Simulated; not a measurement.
# Molecular dynamics of Li3Ta8S16, charge -1

The input (input.yaml):

```yaml
accuracy: low
crystal:
  lattice:
    - [-3.426878, -5.935527, 0.0]
    - [5.140317, -2.967763, 0.0]
    - [0.0, 0.0, 13.151332]
  atoms:
    - { symbol: Li, position: [0.75, 0.5, 0.5] }
    - { symbol: Ta, position: [0.75, 0.5, 0.246969] }
    - { symbol: Ta, position: [0.75, 0.5, 0.753031] }
    - { symbol: S, position: [0.5, 0.3333333, 0.370494] }
    - { symbol: S, position: [0.5, 0.6666667, 0.629506] }
    - { symbol: S, position: [0.5, 0.6666667, 0.871446] }
    - { symbol: S, position: [0.5, 0.3333333, 0.128554] }
    - { symbol: Ta, position: [0.5, 0.0, 0.246969] }
    - { symbol: Ta, position: [0.5, 0.0, 0.753031] }
    - { symbol: S, position: [0.25, 0.8333333, 0.370494] }
    - { symbol: S, position: [0.25, 0.1666667, 0.629506] }
    - { symbol: S, position: [0.25, 0.1666667, 0.871446] }
    - { symbol: S, position: [0.25, 0.8333333, 0.128554] }
    - { symbol: Li, position: [0.25, 0.5, 0.5] }
    - { symbol: Ta, position: [0.25, 0.5, 0.246969] }
    - { symbol: Ta, position: [0.25, 0.5, 0.753031] }
    - { symbol: S, position: [0.0, 0.3333333, 0.370494] }
    - { symbol: S, position: [0.0, 0.6666667, 0.629506] }
    - { symbol: S, position: [0.0, 0.6666667, 0.871446] }
    - { symbol: S, position: [0.0, 0.3333333, 0.128554] }
    - { symbol: Li, position: [0.0, 0.0, 0.5] }
    - { symbol: Ta, position: [0.0, 0.0, 0.246969] }
    - { symbol: Ta, position: [0.0, 0.0, 0.753031] }
    - { symbol: S, position: [0.75, 0.8333333, 0.370494] }
    - { symbol: S, position: [0.75, 0.1666667, 0.629506] }
    - { symbol: S, position: [0.75, 0.1666667, 0.871446] }
    - { symbol: S, position: [0.75, 0.8333333, 0.128554] }
total_charge: -1
basis:
  ecutwfc: 420.0
kpoints:
  mp_grid: { grid: [1, 2, 1] }
hamiltonian:
  xc: pbe
scf:
  occupations: { method: fermi_dirac, width: 0.05 }
  lower_state_search: "off"
md:
  timestep: 1
  n_steps: 30
  ensemble: nvt_nose_hoover
  temperature: 1500.0
  initial_velocities: maxwell_boltzmann
  seed: 636793
  nose_hoover: { tau: 200.0, chain_length: 5 }
```

Run as:

```bash
$ dft run input.yaml --threads 1 --pin off --max-ram 3072MiB --backend cpu --events-out ev --progress --plain --runs-dir out
```

It starts from an unrelaxed structure (largest force component 0.91 eV/Å).

Output, in part (step lines):

```
md step     0: t =     0.00 fs  T =  1500.0 K  F+E_penalty+E_count = -94525.79362505 eV  E_kin = 5.041140 eV  conserved = -94520.75248509 eV  (11 SCF iters)
md step     1: t =     1.00 fs  T =  1504.8 K  F+E_penalty+E_count = -94525.80980309 eV  E_kin = 5.057277 eV  conserved = -94520.75252580 eV  (9 SCF iters)
md step     2: t =     2.00 fs  T =  1504.8 K  F+E_penalty+E_count = -94525.80999820 eV  E_kin = 5.057433 eV  conserved = -94520.75256384 eV  (9 SCF iters)
md step     3: t =     3.00 fs  T =  1500.0 K  F+E_penalty+E_count = -94525.79372603 eV  E_kin = 5.041126 eV  conserved = -94520.75259781 eV  (9 SCF iters)
md step     4: t =     4.00 fs  T =  1490.1 K  F+E_penalty+E_count = -94525.76059177 eV  E_kin = 5.007962 eV  conserved = -94520.75262611 eV  (9 SCF iters)
md step     5: t =     5.00 fs  T =  1475.2 K  F+E_penalty+E_count = -94525.71031367 eV  E_kin = 4.957664 eV  conserved = -94520.75264660 eV  (3 SCF iters)
md step     6: t =     6.00 fs  T =  1455.1 K  F+E_penalty+E_count = -94525.64275176 eV  E_kin = 4.890096 eV  conserved = -94520.75265698 eV  (3 SCF iters)
md step     7: t =     7.00 fs  T =  1429.8 K  F+E_penalty+E_count = -94525.55794126 eV  E_kin = 4.805299 eV  conserved = -94520.75265470 eV  (3 SCF iters)
md step     8: t =     8.00 fs  T =  1399.5 K  F+E_penalty+E_count = -94525.45612961 eV  E_kin = 4.703528 eV  conserved = -94520.75263674 eV  (3 SCF iters)
md step     9: t =     9.00 fs  T =  1364.4 K  F+E_penalty+E_count = -94525.33781426 eV  E_kin = 4.585287 eV  conserved = -94520.75260068 eV  (3 SCF iters)
md step    10: t =    10.00 fs  T =  1324.5 K  F+E_penalty+E_count = -94525.20377751 eV  E_kin = 4.451363 eV  conserved = -94520.75254495 eV  (9 SCF iters)
md step    11: t =    11.00 fs  T =  1280.3 K  F+E_penalty+E_count = -94525.05511492 eV  E_kin = 4.302859 eV  conserved = -94520.75246780 eV  (4 SCF iters)
md step    12: t =    12.00 fs  T =  1232.2 K  F+E_penalty+E_count = -94524.89325415 eV  E_kin = 4.141207 eV  conserved = -94520.75236827 eV  (3 SCF iters)
md step    13: t =    13.00 fs  T =  1180.7 K  F+E_penalty+E_count = -94524.71996205 eV  E_kin = 3.968178 eV  conserved = -94520.75224705 eV  (3 SCF iters)
md step    14: t =    14.00 fs  T =  1126.5 K  F+E_penalty+E_count = -94524.53733854 eV  E_kin = 3.785873 eV  conserved = -94520.75210489 eV  (3 SCF iters)
md step    15: t =    15.00 fs  T =  1070.2 K  F+E_penalty+E_count = -94524.34779553 eV  E_kin = 3.596704 eV  conserved = -94520.75194400 eV  (3 SCF iters)
md step    16: t =    16.00 fs  T =  1012.7 K  F+E_penalty+E_count = -94524.15402031 eV  E_kin = 3.403358 eV  conserved = -94520.75176828 eV  (3 SCF iters)
md step    17: t =    17.00 fs  T =   954.8 K  F+E_penalty+E_count = -94523.95892281 eV  E_kin = 3.208739 eV  conserved = -94520.75158192 eV  (3 SCF iters)
md step    18: t =    18.00 fs  T =   897.4 K  F+E_penalty+E_count = -94523.76556754 eV  E_kin = 3.015908 eV  conserved = -94520.75138974 eV  (2 SCF iters)
md step    19: t =    19.00 fs  T =   841.5 K  F+E_penalty+E_count = -94523.57709221 eV  E_kin = 2.827996 eV  conserved = -94520.75119762 eV  (3 SCF iters)
md step    20: t =    20.00 fs  T =   788.0 K  F+E_penalty+E_count = -94523.39661653 eV  E_kin = 2.648113 eV  conserved = -94520.75101207 eV  (8 SCF iters)
md step    21: t =    21.00 fs  T =   737.7 K  F+E_penalty+E_count = -94523.22714522 eV  E_kin = 2.479257 eV  conserved = -94520.75083925 eV  (4 SCF iters)
md step    22: t =    22.00 fs  T =   691.6 K  F+E_penalty+E_count = -94523.07147044 eV  E_kin = 2.324213 eV  conserved = -94520.75068477 eV  (3 SCF iters)
md step    23: t =    23.00 fs  T =   650.3 K  F+E_penalty+E_count = -94522.93207943 eV  E_kin = 2.185460 eV  conserved = -94520.75055444 eV  (3 SCF iters)
md step    24: t =    24.00 fs  T =   614.5 K  F+E_penalty+E_count = -94522.81107201 eV  E_kin = 2.065093 eV  conserved = -94520.75045264 eV  (3 SCF iters)
md step    25: t =    25.00 fs  T =   584.6 K  F+E_penalty+E_count = -94522.71009378 eV  E_kin = 1.964756 eV  conserved = -94520.75038218 eV  (3 SCF iters)
md step    26: t =    26.00 fs  T =   561.1 K  F+E_penalty+E_count = -94522.63028780 eV  E_kin = 1.885591 eV  conserved = -94520.75034524 eV  (3 SCF iters)
md step    27: t =    27.00 fs  T =   544.0 K  F+E_penalty+E_count = -94522.57226757 eV  E_kin = 1.828216 eV  conserved = -94520.75034202 eV  (3 SCF iters)
md step    28: t =    28.00 fs  T =   533.4 K  F+E_penalty+E_count = -94522.53611199 eV  E_kin = 1.792715 eV  conserved = -94520.75037114 eV  (3 SCF iters)
md step    29: t =    29.00 fs  T =   529.2 K  F+E_penalty+E_count = -94522.52138187 eV  E_kin = 1.778658 eV  conserved = -94520.75043004 eV  (2 SCF iters)
md step    30: t =    30.00 fs  T =   531.2 K  F+E_penalty+E_count = -94522.52715601 eV  E_kin = 1.785136 eV  conserved = -94520.75051524 eV  (8 SCF iters)
```

The run went to its last step. The conserved energy stayed within 0.079 meV per atom of its start (net change 0.073 meV per atom), so the integration is sound. The mean temperature of the second half is 52 % below the set value. A run of 0.03 ps of so small a system gives no equilibrium averages. Limits of this set-up: coarse k mesh, low accuracy level, charged cell in a uniform background, uncorrected.

Mean squared displacements from the first frame to the last, about the centre of mass: Li 0.25 Å², Ta 0.02 Å², S 0.05 Å².

Last frame:

```xyz
27
Lattice="-3.4269 -5.9355 0.0000 5.1403 -2.9678 0.0000 0.0000 0.0000 13.1513" Properties=species:S:1:pos:R:3
Li 0.560 -5.794 6.698
Ta -0.052 -5.858 3.190
Ta -0.076 -5.877 9.837
S 0.171 -3.927 4.673
S 1.734 -4.802 8.406
S 1.767 -4.946 11.477
S 0.022 -3.814 1.547
Ta -1.618 -3.110 3.159
Ta -1.781 -2.939 9.889
S 3.336 -3.952 4.682
S 0.089 -1.771 8.691
S 0.187 -2.110 11.556
S 3.475 -4.039 1.857
Li 1.619 -3.408 6.339
Ta 1.686 -2.920 3.212
Ta 1.682 -3.119 9.955
S 1.556 -1.131 4.933
S 3.463 -1.915 8.438
S 3.402 -1.966 11.263
S 1.656 -0.942 1.688
Li 0.184 -0.256 6.778
Ta 0.075 0.004 3.278
Ta 0.010 0.076 10.012
S 1.726 -7.042 4.921
S -1.931 -4.946 8.267
S -1.493 -5.028 11.368
S 1.681 -6.895 1.844
```

Run time: 8.6 min on 1 thread of Intel(R) Xeon(R) Processor @ 2.50GHz (Skylake/Cascade Lake), with other jobs on the host, peak memory 0.94 GiB.
